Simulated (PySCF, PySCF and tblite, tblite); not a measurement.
# C₅H₁₃AlSi: a path driven as a shift of bonds, and NMR exchange, part 2 of 2

PySCF and tblite. Atoms count from 0. Earlier steps stand in the parts before.

### 9 Shieldings, start: PBE/pcSseg-1

Job settings and geometry (Å):

```
{"job": {"kind": "nmr", "xc": "PBE", "basis": "pcSseg-1", "pop": false}, "charge": 0, "multiplicity": 1}
C      2.304341     1.315031    -0.313367
C      1.629967     0.187623    -0.091054
Si     1.568057    -0.633336     1.601342
C      0.802083    -0.468437    -1.146315
Al    -1.117278    -0.121435    -0.616060
C     -2.412926    -1.622866    -0.802712
C     -1.587052     1.689829     0.063776
H      2.319380     1.792964    -1.282819
H      2.874043     1.801793     0.461202
H      0.141846    -0.927046     1.876819
H      2.303524    -1.902544     1.581523
H      2.110457     0.242476     2.639084
H      0.966471    -1.555488    -1.131694
H      1.099010    -0.112749    -2.140837
H     -2.274785    -2.173975    -1.739893
H     -2.326848    -2.364003    -0.000812
H     -3.450308    -1.272175    -0.790248
H     -1.594010     1.728876     1.158973
H     -2.576295     2.030388    -0.259840
H     -0.864899     2.446211    -0.263200
```

Log:

```text
coarse grid: 16744 points
cycle   1  E = -729.3813146509  dE =  1.662e-01  |g| = 8.720e-01  |ddm| = 3.989e+00
cycle   2  E = -729.0514728183  dE =  3.298e-01  |g| = 1.363e+00  |ddm| = 2.232e+00
cycle   3  E = -729.5860065163  dE = -5.345e-01  |g| = 1.073e-01  |ddm| = 1.592e+00
cycle   4  E = -729.5881054928  dE = -2.099e-03  |g| = 7.282e-02  |ddm| = 1.945e-01
cycle   5  E = -729.5892961815  dE = -1.191e-03  |g| = 2.667e-02  |ddm| = 7.837e-02
cycle   6  E = -729.5894909144  dE = -1.947e-04  |g| = 1.003e-02  |ddm| = 3.741e-02
cycle   7  E = -729.5895182604  dE = -2.735e-05  |g| = 1.411e-03  |ddm| = 1.117e-02
cycle   8  E = -729.5895187688  dE = -5.084e-07  |g| = 4.065e-04  |ddm| = 2.224e-03
final grid: 149696 points
cycle   9  E = -729.6444545257  dE = -1.745e-05  |g| = 1.498e-02  |ddm| = 3.193e-02
cycle  10  E = -729.6443569885  dE =  9.754e-05  |g| = 2.411e-02  |ddm| = 3.618e-02
cycle  11  E = -729.6445126797  dE = -1.557e-04  |g| = 2.405e-03  |ddm| = 2.367e-02
cycle  12  E = -729.6445139112  dE = -1.231e-06  |g| = 8.802e-04  |ddm| = 2.608e-03
cycle  13  E = -729.6445141276  dE = -2.164e-07  |g| = 1.657e-04  |ddm| = 1.058e-03
cycle  14  E = -729.6445141353  dE = -7.703e-09  |g| = 4.987e-05  |ddm| = 2.454e-04
cycle  15  E = -729.6445141359  dE = -6.323e-10  |g| = 1.061e-05  |ddm| = 6.073e-05
converged SCF energy = -729.6445141359

GIAO shielding tensors (ppm)
atom      isotropic    diamagn.    paramagn.     s11        s22        s33       span
  0 C       54.570     251.307    -196.737    -50.176     75.453    138.434    188.611
  1 C       35.079     263.129    -228.050    -70.754      6.879    169.112    239.865
  2 Si     402.205     883.092    -480.886    349.724    400.025    456.867    107.143
  3 C      142.954     252.994    -110.040    114.280    141.072    173.509     59.229
  4 Al     246.896     799.475    -552.579    172.041    242.487    326.160    154.120
  5 C      186.474     251.073     -64.599    174.574    188.408    196.441     21.867
  6 C      190.535     252.412     -61.877    178.606    190.027    202.973     24.367
  7 H       25.753      31.899      -6.146     22.040     25.607     29.611      7.570
  8 H       26.091      30.896      -4.805     22.767     25.097     30.409      7.642
  9 H       27.824      31.930      -4.106     24.693     28.288     30.491      5.798
 10 H       27.256      29.714      -2.459     24.534     25.188     32.045      7.511
 11 H       27.457      30.471      -3.014     24.503     25.456     32.413      7.910
 12 H       29.415      32.883      -3.468     26.747     28.646     32.851      6.104
 13 H       29.347      32.993      -3.646     26.325     28.050     33.664      7.339
 14 H       31.538      29.885       1.653     27.630     29.117     37.867     10.237
 15 H       31.588      30.756       0.832     27.725     29.164     37.875     10.150
 16 H       31.489      29.289       2.201     27.145     29.124     38.198     11.053
 17 H       31.790      31.844      -0.054     27.645     29.632     38.094     10.449
 18 H       31.773      29.871       1.902     27.576     28.773     38.969     11.392
 19 H       31.263      32.253      -0.991     26.253     30.256     37.279     11.026
```

It took 39 s on 1 thread of Arm Neoverse V2, shared host; peak memory 0.76 GiB.

In short: HOMO -5.53 eV, LUMO -1.61 eV; dipole 0.58 D.

### 10 Shieldings, saddle of leg 1: PBE/pcSseg-1

Job settings and geometry (Å):

```
{"job": {"kind": "nmr", "xc": "PBE", "basis": "pcSseg-1", "pop": false}, "charge": 0, "multiplicity": 1}
C      1.235994     0.479896    -0.985015
C      1.273218    -0.353045     0.157857
Si     1.950355     0.303178     1.793681
C      0.528117    -1.552247     0.137790
Al    -0.856350     0.048585    -0.476281
C     -1.778236    -0.493464    -2.146908
C     -1.646720     1.075430     1.031138
H      1.290449    -0.021083    -1.952812
H      1.828965     1.386342    -0.962674
H      1.133482    -0.155430     2.919677
H      3.304714    -0.251912     1.908052
H      2.018570     1.766701     1.774462
H      0.575496    -2.189023     1.012744
H      0.548021    -2.125207    -0.790283
H     -2.034935     0.381602    -2.751238
H     -1.200001    -1.166980    -2.785340
H     -2.723662    -0.993781    -1.918775
H     -1.862071     0.442880     1.898314
H     -2.593763     1.541817     0.745559
H     -0.991645     1.875740     1.390052
```

Log:

```text
coarse grid: 16744 points
cycle   1  E = -729.3995297882  dE =  2.610e-01  |g| = 8.383e-01  |ddm| = 3.988e+00
cycle   2  E = -729.1061890537  dE =  2.933e-01  |g| = 1.292e+00  |ddm| = 2.111e+00
cycle   3  E = -729.5874710473  dE = -4.813e-01  |g| = 7.794e-02  |ddm| = 1.484e+00
cycle   4  E = -729.5885932711  dE = -1.122e-03  |g| = 5.637e-02  |ddm| = 1.698e-01
cycle   5  E = -729.5894296106  dE = -8.363e-04  |g| = 1.697e-02  |ddm| = 6.862e-02
cycle   6  E = -729.5895066463  dE = -7.704e-05  |g| = 4.097e-03  |ddm| = 2.219e-02
cycle   7  E = -729.5895102887  dE = -3.642e-06  |g| = 1.493e-03  |ddm| = 5.041e-03
final grid: 149696 points
cycle   8  E = -729.6443236914  dE = -2.219e-05  |g| = 1.501e-02  |ddm| = 3.744e-02
cycle   9  E = -729.6442223766  dE =  1.013e-04  |g| = 2.441e-02  |ddm| = 3.671e-02
cycle  10  E = -729.6443812201  dE = -1.588e-04  |g| = 2.592e-03  |ddm| = 2.423e-02
cycle  11  E = -729.6443830424  dE = -1.822e-06  |g| = 7.415e-04  |ddm| = 3.712e-03
cycle  12  E = -729.6443832027  dE = -1.602e-07  |g| = 1.018e-04  |ddm| = 9.453e-04
cycle  13  E = -729.6443832046  dE = -1.971e-09  |g| = 5.349e-05  |ddm| = 1.349e-04
cycle  14  E = -729.6443832053  dE = -7.092e-10  |g| = 1.424e-05  |ddm| = 6.604e-05
converged SCF energy = -729.6443832053

GIAO shielding tensors (ppm)
atom      isotropic    diamagn.    paramagn.     s11        s22        s33       span
  0 C      109.417     256.065    -146.648     52.095    125.186    150.971     98.876
  1 C       -6.607     265.592    -272.198    -99.735    -93.648    173.562    273.298
  2 Si     403.463     882.952    -479.490    346.258    409.969    454.160    107.902
  3 C      108.718     256.176    -147.458     49.345    124.366    152.443    103.098
  4 Al     487.754     799.814    -312.059    336.110    358.944    768.209    432.098
  5 C      194.408     250.354     -55.946    179.880    188.153    215.192     35.313
  6 C      199.794     251.696     -51.902    190.698    195.951    212.731     22.033
  7 H       27.873      33.054      -5.181     23.563     26.241     33.816     10.253
  8 H       27.692      33.268      -5.576     24.889     26.778     31.409      6.520
  9 H       27.489      30.619      -3.130     24.463     26.589     31.415      6.952
 10 H       27.259      28.997      -1.738     24.422     25.095     32.261      7.839
 11 H       27.521      30.514      -2.993     24.539     26.330     31.693      7.154
 12 H       27.731      33.316      -5.584     25.019     26.679     31.497      6.478
 13 H       27.753      33.027      -5.274     23.495     25.984     33.780     10.285
 14 H       31.431      29.835       1.596     27.096     28.890     38.307     11.211
 15 H       32.416      30.941       1.475     27.082     29.670     40.496     13.414
 16 H       31.564      29.722       1.842     27.196     28.906     38.590     11.394
 17 H       31.953      31.593       0.360     27.289     29.853     38.716     11.428
 18 H       32.368      30.121       2.247     27.458     29.424     40.223     12.765
 19 H       32.318      32.221       0.097     26.935     30.928     39.091     12.156
```

Wall time 36 s (1 thread of Arm Neoverse V2, shared host); peak memory 0.72 GiB.

In short: HOMO -5.71 eV, LUMO -2.26 eV; dipole 0.78 D.

### 11 Barriers, rates and exchange

Job settings and geometry (Å):

```
{"job": {"smiles": "C=C([SiH3])[CH2][Al]([CH3])[CH3]", "charge": 0, "mult": 1, "motion": "shift", "what": "1,3-shift of an allyl metalloid", "atoms": [4, 3, 0], "drives": [{"terms": [["d", [4, 3], 1], ["d", [4, 0], -1]], "neg": true, "n": 14}], "study": "path", "level": {"kind": "nmr", "xc": "PBE", "basis": "pcSseg-1"}, "fields": [250, 300, 700], "first": 2, "seed": 100, "refine": {"xc": "PBE0", "basis": "def2-SVP"}, "kind": "path"}, "charge": 0, "multiplicity": 1}
C      2.304341     1.315031    -0.313367
C      1.629967     0.187623    -0.091054
Si     1.568057    -0.633336     1.601342
C      0.802083    -0.468437    -1.146315
Al    -1.117278    -0.121435    -0.616060
C     -2.412926    -1.622866    -0.802712
C     -1.587052     1.689829     0.063776
H      2.319380     1.792964    -1.282819
H      2.874043     1.801793     0.461202
H      0.141846    -0.927046     1.876819
H      2.303524    -1.902544     1.581523
H      2.110457     0.242476     2.639084
H      0.966471    -1.555488    -1.131694
H      1.099010    -0.112749    -2.140837
H     -2.274785    -2.173975    -1.739893
H     -2.326848    -2.364003    -0.000812
H     -3.450308    -1.272175    -0.790248
H     -1.594010     1.728876     1.158973
H     -2.576295     2.030388    -0.259840
H     -0.864899     2.446211    -0.263200
```

Log:

```text
stationary points (kcal/mol above the start)
  n  kind          group   xTB      DFT    lowest mode
  0  minimum      C1       0.00     0.00      21.0
  1  saddle       C1       5.65    -0.08    -192.4
  2  minimum      C1       0.01     0.00      13.8

GFN2-xTB energies: T/K, barrier G, reaction G (kcal/mol), k forward, k back (1/s)
 150.00     5.96    -0.03   6.43e+03   5.83e+03
 200.00     6.16    -0.04   7.75e+05   6.94e+05
 250.00     6.36    -0.06   1.43e+07   1.27e+07
 298.15     6.56    -0.07   9.63e+07   8.52e+07
 350.00     6.78    -0.09   4.28e+08   3.77e+08
 400.00     6.99    -0.10   1.27e+09   1.12e+09
 500.00     7.41    -0.13   6.04e+09   5.28e+09

PBE/pcSseg-1 + D3(BJ) energies: T/K, barrier G, reaction G (kcal/mol), k forward, k back (1/s)
 150.00     0.23    -0.04   1.47e+12   1.29e+12
 200.00     0.42    -0.05   1.44e+12   1.26e+12
 250.00     0.63    -0.07   1.48e+12   1.29e+12
 298.15     0.82    -0.08   1.54e+12   1.35e+12
 350.00     1.04    -0.10   1.64e+12   1.42e+12
 400.00     1.25    -0.11   1.73e+12    1.5e+12
 500.00     1.67    -0.14   1.94e+12   1.68e+12
```

Barriers by level (kcal/mol; entropies in cal/(mol K)). Zero-point and thermal terms come from xTB in every row. ΔG‡ leaves symmetry out; the rate counts one path; effective ΔG‡, where given, is the barrier that would give that rate by Eyring's equation alone:

```tsv
level	ΔE‡	with zero-point	ΔH‡	ΔS‡	ΔG‡ (298 K)	ΔE of reaction	k at 298 K (1/s)	effective ΔG‡
GFN2-xTB	5.65	5.51	4.89	-5.6	6.56	0.01	9.6e+07	6.56
PBE/pcSseg-1 + D3(BJ)	-0.08	-0.22	-0.85	-5.6	0.82	0.00	–	–
```

Where the barrier is not positive, the rates in the log have no meaning.

### 12 Summary of results

This closing draws on all 2 parts.

| quantity | value |
| --- | --- |
| barrier (GFN2-xTB) | ΔE‡ 5.7 kcal/mol |
| xTB's saddle at PBE/pcSseg-1 + D3(BJ) | -0.1 kcal/mol from the start, -0.2 with zero-point energy |
| stages that failed or stayed incomplete | 2 |

**Reading.** On the xTB geometries PBE/pcSseg-1 + D3(BJ) finds no proper saddle: the saddle lies below the start, so these points are not stationary on its surface, or the level is too crude. No rate or coalescence follows from it. The DFT refinement failed, so xTB geometries stand.
